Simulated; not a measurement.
# In3GaN4: the cell at several levels of theory, part 2 of 2

The system is In3GaN4, ordered on the wurtzite lattice (Cm) with 8 atoms a cell, a generated structure that needn't be the ground state.

Plane waves. Earlier steps stand in the parts before.

### Step 3. Relaxing with r2SCAN

Start: the result of step 2.

input.yaml

```yaml
crystal:
  lattice:
    - [6.4329293626, -1.7423660047, -0.02747296]
    - [6.4329293626, 1.7423660047, -0.02747296]
    - [-2.8469373813, 0.0, 5.3403825278]
  atoms:
    - { symbol: Ga, position: [0.999463302, 0.999463302, 0.3375009761] }
    - { symbol: In, position: [0.2559413873, 0.2559413873, 0.9226841559] }
    - { symbol: "N", position: [0.8235641266, 0.8235641266, 0.1613347697] }
    - { symbol: "N", position: [0.0622619281, 0.0622619281, 0.70881074] }
    - { symbol: In, position: [0.5009307806, 0.5009307806, 0.83027196] }
    - { symbol: In, position: [0.7454350955, 0.7454350955, 0.4118034255] }
    - { symbol: "N", position: [0.3114135468, 0.3114135468, 0.6416199688] }
    - { symbol: "N", position: [0.5509898331, 0.5509898331, 0.2359740039] }
kpoints:
  mp_grid: { grid: [8, 8, 4] }
hamiltonian:
  xc: r2scan
scf:
  occupations: { method: fermi_dirac, width: 0.02 }
relax:
  f_tol: 0.005
  cell: {}
output:
  write_density: true
  write_potential: true
  elf: true
  volumetric_format: npy
```

Started as:

```
dft run input.yaml --threads 4 --pin off --max-ram 6451MiB --backend cpu --events-out ev --progress --plain --runs-dir out
```

The log of the run:

```text
Warning: RAYON_NUM_THREADS=4 ignored (pool sized by the plan → 4); use --threads N
Engine: dft, aarch64-unknown-linux-gnu
Pseudopotentials: kind: paw
Pseudopotential: Ga, paw, valence charge 13, recommended cutoff 500 eV (meta_gga), Ga.paw
Pseudopotential: In, paw, valence charge 13, recommended cutoff 500 eV (meta_gga), In.paw
Pseudopotential: N, paw, valence charge 5, recommended cutoff 500 eV (meta_gga), N.paw
Functional definition: r2SCAN
  parameter k0 = 0.174
  parameter k1 = 0.065
  parameter a1 = 4.9479
  exchange = r2scan_x(k0 = k0, k1 = k1, a1 = a1)
  correlation = r2scan_c
Crystal: 8 atoms, lattice volume = 119.443 Å³
Basis set: ecut = 500 eV, 3033 PW (Γ), exchange–correlation on 200×200×180 points (64 copies of the dense FFT grid, shifted against one another)
Bands: 44, of which v1, the nominal top of the filled ones, is band 36 counted from 1 (35 counted from 0)
Symmetry: 2 space group operations
Space group: Cm (ITA 8), of the structure as read, at distance tolerance 4.9e-5 Å
k-points: 78 of 256 (time reversal used)
Non-local potential: Ga, projectors of the file, l = 0: 2, l = 1: 2, l = 2: 3, l = 3: 1
Non-local potential: In, projectors of the file, l = 0: 2, l = 1: 2, l = 2: 2, l = 3: 2
Non-local potential: N, projectors of the file, l = 0: 2, l = 1: 2, l = 2: 1
PAW form: soft (Blöchl's): semilocal exchange-correlation on the pseudo side does not see the compensation charge
PAW frozen core: Ga, regenerated for the run's functional (the file was generated under x = pbe(κ = 0.804, μ = 0.2195149727645171), c = pbe(β = 0.06672455060314922))
PAW frozen core: In, regenerated for the run's functional (the file was generated under x = pbe(κ = 0.804, μ = 0.2195149727645171), c = pbe(β = 0.06672455060314922))
PAW frozen core: N, regenerated for the run's functional (the file was generated under x = pbe(κ = 0.804, μ = 0.2195149727645171), c = pbe(β = 0.06672455060314922))
PAW one-centre angular grid: Ga, 590 points (default); XC on 160 Gauss nodes
PAW one-centre angular grid: In, 590 points (default); XC on 289 of its mesh's 2783 points in the sphere
PAW one-centre angular grid: N, 302 points (default); XC on 160 Gauss nodes
Initial density: superposition of atomic densities (neutral atoms: chi_scale 0, normalization atom), corrected by the library's trained network
Initial wavefunctions: pseudopotential atomic-orbital guess
Functional: x = r2scan, c = r2scan; τ floored in thin density (d = 2e-4 eV/Å³)
SCF iter   1: F=—  HF=-22166.357954 eV  |F-HF|=—  |Δ(HF+E_count)|=         —  Δρ=9.72e-3  dr2=5.76e-2  dr2_τ=2.70e-1  ethr=1.77e-3  ⟨swp⟩=6.9  Hψ=13372  notcnv=0  defer=1
preconditioner: auto → Resta (q_TF=auto, 2.508 Å⁻¹)  ε∞=4.3  [insulator: Δε(μ)=0.208 eV  Ē_g=15.913 eV  σ=0.020 eV  W_gap=0.99  n_scr=38 (ndim 8)  ℏωp=28.8 eV  f_vac=0.014  D(μ)=0.01/eV (n_scr^D=0)  ε∞_Penn≈4.3]
SCF iter   2: F=—  HF=-22166.447315 eV  |F-HF|=—  |Δ(HF+E_count)|=   8.94e-2  Δρ=4.95e-3  dr2=1.89e-2  dr2_τ=7.27e-4  ethr=8.00e-5  ⟨swp⟩=3.0  Hψ=7588  notcnv=0  defer=261
SCF iter   3: F=—  HF=-22166.446337 eV  |F-HF|=—  |Δ(HF+E_count)|=   9.77e-4  Δρ=2.28e-3  dr2=2.77e-3  dr2_τ=3.76e-4  ethr=2.62e-5  ⟨swp⟩=2.2  Hψ=6044  notcnv=0  defer=261
SCF iter   4: F=—  HF=-22166.446234 eV  |F-HF|=—  |Δ(HF+E_count)|=   1.03e-4  Δρ=3.91e-4  dr2=1.25e-4  dr2_τ=1.52e-5  ethr=3.84e-6  ⟨swp⟩=2.0  Hψ=6099  notcnv=0  defer=261
SCF iter   5: F=—  HF=-22166.446307 eV  |F-HF|=—  |Δ(HF+E_count)|=   7.29e-5  Δρ=1.39e-4  dr2=2.59e-5  dr2_τ=2.81e-6  ethr=1.74e-7  ⟨swp⟩=2.0  Hψ=4287  notcnv=0  defer=261
SCF iter   6: F=—  HF=-22166.446210 eV  |F-HF|=—  |Δ(HF+E_count)|=   9.73e-5  Δρ=6.23e-5  dr2=4.23e-6  dr2_τ=5.50e-7  ethr=3.60e-8  ⟨swp⟩=2.0  Hψ=5795  notcnv=0  defer=261
SCF iter   7: F=—  HF=-22166.446212 eV  |F-HF|=—  |Δ(HF+E_count)|=   1.89e-6  Δρ=1.69e-5  dr2=3.10e-7  dr2_τ=2.55e-8  ethr=5.87e-9  ⟨swp⟩=2.0  Hψ=5745  notcnv=0  defer=261
SCF iter   8: F=-22166.446212 eV  HF=-22166.446212 eV  |F-HF|=9.64e-9  |Δ(HF+E_count)|=   2.53e-8  Δρ=6.08e-6  dr2=3.29e-8  dr2_τ=3.21e-9  ethr=1.39e-10  ⟨swp⟩=8.0  Hψ=21728  notcnv=0
SCF 1 converged in 8 iterations: F = -22166.446212 eV  dr2 = 3.29e-8
relax step   1: F+E_penalty+E_count = -22166.44621198 eV  Δ(F+E_penalty+E_count) = +0.000e0 eV  max|allowed force component| = 6.307e-2 eV/Å  Δτ_max = 0.0000 Å  P = -4.355 GPa  Ω = 119.443 Å³  (8 SCF iters, dr2 threshold 1.00e-7 eV, accepted)
Crystal: 8 atoms, lattice volume = 115.659 Å³
Basis set: ecut = 500 eV, 2937 PW (Γ), exchange–correlation on 200×200×180 points (64 copies of the dense FFT grid, shifted against one another)
Initial density: handed on by an earlier stage of this run
Initial wavefunctions: those handed on with the density
iter 1 solved again at ethr=3.14e-5 eV; its pass at ethr=3.10e-3 eV (dr2=2.26e-2 eV) is discarded
SCF iter   1: F=—  HF=-22166.442314 eV  |F-HF|=—  |Δ(HF+E_count)|=         —  Δρ=3.89e-3  dr2=2.16e-2  dr2_τ=3.74e-2  ethr=3.14e-5  ⟨swp⟩=2.9  Hψ=16419  notcnv=0
preconditioner: auto → Resta (q_TF=auto, 2.521 Å⁻¹)  ε∞=4.3  [insulator: Δε(μ)=0.356 eV  Ē_g=16.031 eV  σ=0.020 eV  W_gap=1.00  n_scr=38 (ndim 8)  ℏωp=29.3 eV  f_vac=0.008  D(μ)=0.00/eV (n_scr^D=0)  ε∞_Penn≈4.3]
SCF iter   2: F=—  HF=-22166.496757 eV  |F-HF|=—  |Δ(HF+E_count)|=   5.44e-2  Δρ=1.84e-3  dr2=5.48e-3  dr2_τ=1.64e-4  ethr=3.00e-5  ⟨swp⟩=3.1  Hψ=7495  notcnv=0
SCF iter   3: F=—  HF=-22166.496290 eV  |F-HF|=—  |Δ(HF+E_count)|=   4.67e-4  Δρ=1.06e-3  dr2=1.03e-3  dr2_τ=1.20e-4  ethr=7.61e-6  ⟨swp⟩=2.1  Hψ=6536  notcnv=0
SCF iter   4: F=—  HF=-22166.496130 eV  |F-HF|=—  |Δ(HF+E_count)|=   1.59e-4  Δρ=3.25e-4  dr2=1.56e-4  dr2_τ=2.17e-5  ethr=1.44e-6  ⟨swp⟩=2.0  Hψ=6436  notcnv=0
SCF iter   5: F=—  HF=-22166.496019 eV  |F-HF|=—  |Δ(HF+E_count)|=   1.11e-4  Δρ=1.60e-4  dr2=4.83e-5  dr2_τ=2.15e-6  ethr=2.17e-7  ⟨swp⟩=2.0  Hψ=5950  notcnv=0
SCF iter   6: F=—  HF=-22166.496012 eV  |F-HF|=—  |Δ(HF+E_count)|=   7.20e-6  Δρ=3.17e-5  dr2=1.16e-6  dr2_τ=1.46e-7  ethr=6.71e-8  ⟨swp⟩=2.0  Hψ=4354  notcnv=0
SCF iter   7: F=-22166.496012 eV  HF=-22166.496012 eV  |F-HF|=1.79e-8  |Δ(HF+E_count)|=   2.28e-7  Δρ=1.14e-5  dr2=1.48e-7  dr2_τ=7.95e-9  ethr=1.11e-9  ⟨swp⟩=9.0  Hψ=22589  notcnv=0
SCF 2 converged in 7 iterations: F = -22166.496012 eV  dr2 = 1.48e-7
relax step   2: F+E_penalty+E_count = -22166.49601199 eV  Δ(F+E_penalty+E_count) = -4.980e-2 eV  max|allowed force component| = 1.708e-1 eV/Å  Δτ_max = 0.0074 Å  P = +0.237 GPa  Ω = 115.659 Å³  energy of the carried Pulay correction = +1.242e-3 eV  (7 SCF iters, dr2 threshold 8.00e-7 eV, accepted)
Crystal: 8 atoms, lattice volume = 115.830 Å³
Basis set: ecut = 500 eV, 2941 PW (Γ), exchange–correlation on 200×200×180 points (64 copies of the dense FFT grid, shifted against one another)
iter 1 solved again at ethr=4.56e-7 eV; its pass at ethr=3.10e-3 eV (dr2=3.29e-4 eV) is discarded
SCF iter   1: F=—  HF=-22166.497977 eV  |F-HF|=—  |Δ(HF+E_count)|=         —  Δρ=5.37e-4  dr2=3.69e-4  dr2_τ=3.94e-3  ethr=4.56e-7  ⟨swp⟩=2.5  Hψ=15711  notcnv=0
preconditioner: auto → Resta (q_TF=auto, 2.520 Å⁻¹)  ε∞=4.3  [insulator: Δε(μ)=0.325 eV  Ē_g=16.001 eV  σ=0.020 eV  W_gap=1.00  n_scr=38 (ndim 8)  ℏωp=29.3 eV  f_vac=0.011  D(μ)=0.00/eV (n_scr^D=0)  ε∞_Penn≈4.3]
SCF iter   2: F=—  HF=-22166.498391 eV  |F-HF|=—  |Δ(HF+E_count)|=   4.14e-4  Δρ=2.80e-4  dr2=9.25e-5  dr2_τ=2.92e-6  ethr=4.56e-7  ⟨swp⟩=2.0  Hψ=6342  notcnv=0
SCF iter   3: F=—  HF=-22166.498384 eV  |F-HF|=—  |Δ(HF+E_count)|=   6.93e-6  Δρ=8.69e-5  dr2=6.77e-6  dr2_τ=8.76e-7  ethr=1.28e-7  ⟨swp⟩=2.0  Hψ=5928  notcnv=0
SCF iter   4: F=—  HF=-22166.498384 eV  |F-HF|=—  |Δ(HF+E_count)|=   1.70e-7  Δρ=3.63e-5  dr2=1.19e-6  dr2_τ=1.82e-7  ethr=9.40e-9  ⟨swp⟩=2.0  Hψ=6130  notcnv=0
SCF iter   5: F=-22166.498384 eV  HF=-22166.498384 eV  |F-HF|=6.37e-8  |Δ(HF+E_count)|=   1.57e-7  Δρ=1.39e-5  dr2=1.93e-7  dr2_τ=1.25e-8  ethr=1.11e-9  ⟨swp⟩=9.0  Hψ=26702  notcnv=0
SCF 3 converged in 5 iterations: F = -22166.498384 eV  dr2 = 1.93e-7
relax step   3: F+E_penalty+E_count = -22166.49838381 eV  Δ(F+E_penalty+E_count) = -2.372e-3 eV  max|allowed force component| = 2.937e-2 eV/Å  Δτ_max = 0.0081 Å  P = -0.036 GPa  Ω = 115.830 Å³  energy of the carried Pulay correction = +1.185e-3 eV  (5 SCF iters, dr2 threshold 8.00e-7 eV, accepted)
Crystal: 8 atoms, lattice volume = 115.802 Å³
iter 1 solved again at ethr=4.13e-8 eV; its pass at ethr=3.10e-3 eV (dr2=2.97e-5 eV) is discarded
SCF iter   1: F=—  HF=-22166.498431 eV  |F-HF|=—  |Δ(HF+E_count)|=         —  Δρ=1.47e-4  dr2=3.27e-5  dr2_τ=1.85e-4  ethr=4.13e-8  ⟨swp⟩=2.2  Hψ=14638  notcnv=0
preconditioner: auto → Resta (q_TF=auto, 2.521 Å⁻¹)  ε∞=4.3  [insulator: Δε(μ)=0.328 eV  Ē_g=16.003 eV  σ=0.020 eV  W_gap=1.00  n_scr=38 (ndim 8)  ℏωp=29.3 eV  f_vac=0.011  D(μ)=0.00/eV (n_scr^D=0)  ε∞_Penn≈4.3]
SCF iter   2: F=—  HF=-22166.498472 eV  |F-HF|=—  |Δ(HF+E_count)|=   4.15e-5  Δρ=7.40e-5  dr2=5.53e-6  dr2_τ=2.39e-7  ethr=4.13e-8  ⟨swp⟩=2.0  Hψ=6166  notcnv=0
SCF iter   3: F=—  HF=-22166.498472 eV  |F-HF|=—  |Δ(HF+E_count)|=   1.83e-7  Δρ=2.73e-5  dr2=1.08e-6  dr2_τ=1.06e-7  ethr=7.67e-9  ⟨swp⟩=2.0  Hψ=5928  notcnv=0
SCF iter   4: F=—  HF=-22166.498472 eV  |F-HF|=—  |Δ(HF+E_count)|=   1.00e-8  Δρ=1.26e-5  dr2=1.75e-7  dr2_τ=3.11e-8  ethr=1.50e-9  ⟨swp⟩=2.0  Hψ=5979  notcnv=0
SCF iter   5: F=-22166.498472 eV  HF=-22166.498472 eV  |F-HF|=6.88e-10  |Δ(HF+E_count)|=   4.09e-9  Δρ=3.42e-6  dr2=1.61e-8  dr2_τ=5.78e-10  ethr=7.49e-11  ⟨swp⟩=8.0  Hψ=21044  notcnv=0
SCF 4 converged in 5 iterations: F = -22166.498472 eV  dr2 = 1.61e-8
relax step   4: F+E_penalty+E_count = -22166.49847208 eV  Δ(F+E_penalty+E_count) = -8.827e-5 eV  max|allowed force component| = 3.861e-3 eV/Å  Δτ_max = 0.0017 Å  P = -0.001 GPa  Ω = 115.802 Å³  energy of the carried Pulay correction = +1.194e-3 eV  (5 SCF iters, dr2 threshold 5.39e-8 eV, accepted)
Initial wavefunctions: pseudopotential atomic-orbital guess (no wavefunctions were taken with the density)
iter 1 solved again at ethr=2.74e-8 eV; its pass at ethr=3.10e-3 eV (dr2=1.97e-5 eV) is discarded
SCF iter   1: F=—  HF=-22166.497454 eV  |F-HF|=—  |Δ(HF+E_count)|=         —  Δρ=5.36e-5  dr2=4.95e-7  dr2_τ=1.08e-6  ethr=2.74e-8  ⟨swp⟩=4.0  Hψ=24168  notcnv=0
preconditioner: auto → Resta (q_TF=auto, 2.521 Å⁻¹)  ε∞=4.3  [insulator: Δε(μ)=0.328 eV  Ē_g=16.002 eV  σ=0.020 eV  W_gap=1.00  n_scr=38 (ndim 8)  ℏωp=29.3 eV  f_vac=0.011  D(μ)=0.00/eV (n_scr^D=0)  ε∞_Penn≈4.3]
SCF iter   2: F=—  HF=-22166.497355 eV  |F-HF|=—  |Δ(HF+E_count)|=   9.94e-5  Δρ=3.07e-5  dr2=2.37e-7  dr2_τ=8.16e-8  ethr=6.88e-10  ⟨swp⟩=2.0  Hψ=6230  notcnv=0
SCF iter   3: F=—  HF=-22166.497355 eV  |F-HF|=—  |Δ(HF+E_count)|=   2.45e-7  Δρ=5.22e-6  dr2=8.11e-9  dr2_τ=3.22e-9  ethr=3.30e-10  ⟨swp⟩=2.0  Hψ=5952  notcnv=0
SCF iter   4: F=—  HF=-22166.497355 eV  |F-HF|=—  |Δ(HF+E_count)|=   6.89e-9  Δρ=1.26e-6  dr2=1.41e-9  dr2_τ=1.48e-10  ethr=1.13e-11  ⟨swp⟩=2.0  Hψ=6236  notcnv=0
SCF iter   5: F=—  HF=-22166.497355 eV  |F-HF|=—  |Δ(HF+E_count)|=  3.97e-10  Δρ=4.35e-7  dr2=1.72e-10  dr2_τ=2.25e-11  ethr=1.96e-12  ⟨swp⟩=2.0  Hψ=6051  notcnv=0
SCF iter   6: F=-22166.497355 eV  HF=-22166.497355 eV  |F-HF|=1.09e-11  |Δ(HF+E_count)|=  1.64e-10  Δρ=1.99e-7  dr2=3.94e-11  dr2_τ=3.23e-12  ethr=1.00e-12  ⟨swp⟩=6.0  Hψ=15911  notcnv=0
SCF 5 converged in 6 iterations: F = -22166.497355 eV  dr2 = 3.94e-11
relax step   5: F+E_penalty+E_count = -22166.49735498 eV  Δ(F+E_penalty+E_count) = +1.117e-3 eV  max|allowed force component| = 3.833e-3 eV/Å  Δτ_max = 0.0000 Å  P = -0.006 GPa  Ω = 115.802 Å³  stress off target by 1.01e-2 GPa  SCF on the basis re-selected at this cell (its energy is not comparable with the rows above)  (6 SCF iters)
basis re-selected at this cell: Δ(F+E_penalty+E_count) = +1.117e-3 eV, ΔP = -0.005 GPa vs the last step (what re-selecting the basis moved, of the pressure what is left beyond the Pulay correction that the steps carried, after the strain that the cell walked since its last selection, with what the two solves' SCF thresholds leave and, on support functions, any second-order correction that the steps lacked; it is no measure of the basis error at this ecutwfc). This SCF's stress stands 1.01e-2 GPa from its target on what of the cell is left free (relax.cell.stress_tol is 5.00e-2 GPa) and its largest allowed force component is 3.83e-3 eV/Å (relax.f_tol is 5.00e-3 eV/Å): within both
SCF converged after 6 iterations
Free energy (F): -22166.497355 eV
Harris-Foulkes:  -22166.497355 eV  (|F-HF|=1.09e-11)
Internal energy: -22166.497354 eV  (E = F + TS)
E sigma→0 (E₀):  -22166.497354 eV
Entropy (-TS):   -0.000001 eV (-0.000 meV/atom)
Fermi energy:    9.536848 eV
--- Per-component energies (eV) ---
  E_band       = -54.315246
  E_kinetic    = 1368.037554
  E_local      = -5821.734629  (includes V_loc(G=0)·N_el)
  E_nonlocal   = 1722.694390
  E_hartree    = 2404.940236
  E_xc         = -899.329327
  E_vxc        = -711.212564  (∫ρ·V_xc dr)
  E_paw        = -15087.818770  (= ΣΔE_a)
  E_vpaw       = -1465.862133  (= ΣTr[D̂ρ^β])
  E_aug_tail   = 0.000049  (compensation charges beyond the density's cutoff)
  E_vtau       = 43.881650  (kinetic-family band-sum trace: ∫τ·v_τ [+ j·A + Jᵃ·Aᵃ] dr)
  E_ewald      = -5855.412167
  E_core_change = 2.125309  (= ΣΔE_core)
  E_smearing   = -0.000001  (= −TS)
  E_closure    = 0.000000  (closes the sum)
  Σ components = -22166.497355   (vs F -22166.497355, Δ=0.00e0)
--- Forces (eV/Å), atoms counted from 1 ---
  atom   1  Ga    -0.00206685     0.00000000    -0.00062433
  atom   2  In    -0.00011920    -0.00000000     0.00205982
  atom   3  N      0.00037243     0.00000000    -0.00012245
  atom   4  N      0.00070970    -0.00000000    -0.00042513
  atom   5  In     0.00034761     0.00000000     0.00226784
  atom   6  In    -0.00371859    -0.00000000    -0.00383328
  atom   7  N      0.00094241     0.00000000     0.00051569
  atom   8  N      0.00352510    -0.00000000     0.00016274
  max |Σ_I F_I| component: 7.40e-6 eV/Å
--- Stress (GPa, compression-positive) ---
       -0.006125       0.000000      -0.000910
        0.000000      -0.000888      -0.000000
       -0.000911      -0.000000      -0.009908
  P = ⅓ Tr σ = -0.0056 GPa (-0.056 kbar)
--- Band table (eV; the first three rows and the last of 78) ---
  k-point 0: bands = ["-6.4015", "-6.3587", "-6.1966", "-6.0575", "-4.6423", "-4.6318", "-4.6110", "-4.5740", "-4.4982", "-4.4936", "-4.4590", "-4.4278", "-4.3369", "-4.3190", "-4.2425", "-4.2009", "-4.1803", "-4.1440", "-4.0588", "-4.0288", "-3.9969", "-2.7542", "-2.7059", "-2.3270", "3.0278", "3.5571", "3.7616", "7.2884", "7.4697", "7.7632", "7.7836", "8.3752", "8.4761", "9.2534", "9.2967", "9.3693", "9.6973", "12.7279", "13.3387", "13.4086", "16.1950", "16.8917", "17.5585", "18.0871"]
  k-point 1: bands = ["-6.3792", "-6.3250", "-6.1788", "-6.0575", "-4.6288", "-4.6100", "-4.5738", "-4.5511", "-4.4961", "-4.4376", "-4.4300", "-4.3893", "-4.3421", "-4.3263", "-4.2554", "-4.2182", "-4.1676", "-4.1466", "-4.0644", "-4.0608", "-4.0246", "-3.1106", "-2.7298", "-2.4820", "3.4290", "3.9421", "4.4793", "6.8622", "7.3013", "7.3905", "7.9508", "8.0050", "8.0273", "8.3349", "9.0550", "9.2106", "11.1639", "12.8658", "13.5100", "14.2696", "16.1245", "16.5548", "17.3538", "18.1732"]
  k-point 2: bands = ["-6.3589", "-6.2947", "-6.1552", "-6.0580", "-4.6141", "-4.6047", "-4.5466", "-4.5038", "-4.4991", "-4.4202", "-4.4158", "-4.3376", "-4.3366", "-4.3007", "-4.2444", "-4.2003", "-4.1749", "-4.1265", "-4.0764", "-4.0397", "-3.8423", "-3.7997", "-2.7771", "-2.5673", "4.0877", "4.4290", "5.5817", "5.9639", "6.6148", "6.7990", "7.3931", "7.9585", "8.3322", "8.6462", "8.6688", "8.8338", "12.2103", "12.6248", "14.2939", "14.8010", "15.6739", "16.7086", "16.8720", "17.5419"]
  k-point 77: bands = ["-6.3474", "-6.3005", "-6.1933", "-6.0257", "-4.6183", "-4.6088", "-4.5649", "-4.4787", "-4.4766", "-4.4367", "-4.4243", "-4.3603", "-4.3383", "-4.2437", "-4.2258", "-4.2093", "-4.1968", "-4.1402", "-4.0555", "-4.0467", "-3.8755", "-3.7898", "-2.7340", "-2.6023", "4.0181", "4.5348", "5.7741", "6.0446", "6.2831", "6.6152", "7.4059", "7.9592", "8.3988", "8.6587", "8.7647", "8.8059", "12.5791", "12.7197", "14.2795", "14.5835", "15.2936", "16.5588", "16.8969", "17.5626"]
--- Relaxed structure (4 steps of the walk, 4 accepted, 1 SCFs on fresh bases) ---
  F+E_penalty+E_count = -22166.49735498 eV   max|allowed force component| = 3.833e-3 eV/Å   (the final SCF, on the basis selected at the relaxed cell)
  cell:  # Å, volume = 115.8020 Å³
    - [6.364903701551014, -1.7247556486172027, -0.030960665325138616]
    - [6.364903701551014, 1.7247556486172027, -0.03096066532513861]
    - [-2.8199510653413795, 1.1803928526138203e-17, 5.288038243496109]
  atoms:
    - { symbol: Ga, position: [0.999466793603375, 0.999466793603375, 0.3376306629005946] }
    - { symbol: In, position: [0.25635218545067884, 0.25635218545067884, 0.9232070376709995] }
    - { symbol: N, position: [0.8237710757718169, 0.8237710757718169, 0.16204595157141238] }
    - { symbol: N, position: [0.06240002154895784, 0.06240002154895784, 0.7083538535741795] }
    - { symbol: In, position: [0.501056788570057, 0.501056788570057, 0.8300544728565118] }
    - { symbol: In, position: [0.7451719757098448, 0.7451719757098448, 0.41152516888771656] }
    - { symbol: N, position: [0.3113656826834036, 0.3113656826834036, 0.6414512909168905] }
    - { symbol: N, position: [0.550415476661866, 0.550415476661866, 0.23573156152169464] }
```

It took 1.8 min on 4 threads of Arm Neoverse V1, shared host; peak memory 1.1 GiB.

Step by step:

```
step  energy change (meV/atom)  largest force (eV/Å)  pressure (GPa)  volume (Å³/atom)
   1                       0.0                0.0631           -4.35            14.930
   2                      -6.2                0.1708            0.24            14.457
   3                      -6.5                0.0294           -0.04            14.479
   4                      -6.5                0.0039            0.00            14.475
   5                      -6.4                0.0038           -0.01            14.475
```

Step 5 solves the same cell on a plane-wave basis chosen anew, so the energy can jump there without a move.

The table lists every geometry solved, with passes on a fresh basis, whose energies don't compare exactly with the rows above.

```
                        before    after   change
                a (Å)   12.820   12.681  -1.08 %
                b (Å)    3.485    3.450  -1.01 %
                c (Å)    6.052    5.993  -0.97 %
                β (°)  117.920  117.938  +0.01 %
     volume (Å³/atom)   14.930   14.475  -3.05 %
shortest distance (Å)    1.993    1.968  -1.21 %
          space group       Cm       Cm     same
```

Axes a, b and c in the maps are those of this run's conventional cell (a, b, c = 12.681, 3.450, 5.993 Å).

Density in a lattice plane of the grid's cell (edges 12.68 and 5.99 Å, at 0.000 of the third edge), which holds Ga and In and N.

Ten even steps from ' ' (0.02 e/Å³) to '@' (29.64 e/Å³):
```
          ..==..        ::..                    
                      ..--                      
                                                
                                            ....
        ..                          ....        
==..                              ::==          
@@                                ..          ::
                      ..                        
                    ....                        
            ....                ....            
```
Columns run along the first of these edges and rows up along the second, over one cell in 24 and 10 even steps from the bottom left corner. Atoms in the plane (fractional): Ga at (0.00, 0.34), In at (0.74, 0.41), N at (0.18, 0.51), N at (0.94, 0.58), In at (0.50, 0.83), In at (0.25, 0.92), N at (0.69, 0.02), N at (0.45, 0.13).

ELF in the same plane.

Values, 6 rows by 12 columns:
```
0.34 0.05 0.25 0.06 0.14 0.20 0.00 0.20 0.62 0.12 0.02 0.08
0.79 0.06 0.61 0.65 0.05 0.21 0.25 0.05 0.02 0.11 0.15 0.76
0.33 0.36 0.11 0.65 0.04 0.05 0.03 0.02 0.11 0.06 0.21 0.70
0.39 0.33 0.61 0.09 0.02 0.13 0.60 0.06 0.27 0.06 0.14 0.21
0.17 0.04 0.02 0.10 0.16 0.76 0.79 0.07 0.47 0.74 0.05 0.16
0.04 0.03 0.10 0.06 0.19 0.81 0.16 0.19 0.32 0.76 0.05 0.04
```
Columns run along the first of these edges and rows up along the second, over one cell in 12 and 6 even steps from the bottom left corner. Atoms in the plane (fractional): Ga at (0.00, 0.34), In at (0.74, 0.41), N at (0.18, 0.51), N at (0.94, 0.58), In at (0.50, 0.83), In at (0.25, 0.92), N at (0.69, 0.02), N at (0.45, 0.13).

Both are smooth fields of the valence electrons: close to the nuclei they are not physical.

Maxima of ELF outside the ion cores: 0.85 in the shell around N, 0.7 Å from N; 0.84 on the N–In line, 0.7 Å from N.

### Step 4. All levels compared

What follows sums up all 2 parts.

| level | a (Å) | b (Å) | c (Å) | β (°) | volume (Å³/atom) | space group | SCF geometries |
| --- | --- | --- | --- | --- | --- | --- | --- |
| PBE | 12.820 | 3.485 | 6.052 | 117.920 | 14.930 | Cm | 11 |
| r2SCAN | 12.681 | 3.450 | 5.993 | 117.938 | 14.475 | Cm | 5 |

The first relaxation changed the volume by +27.4 % from the start. r2SCAN gives the smallest cell and PBE the largest; they differ by 3.1 % in volume, a mean of 1.0 % in length. The meshes differ: PBE 8×8×6, r2SCAN 8×8×4.
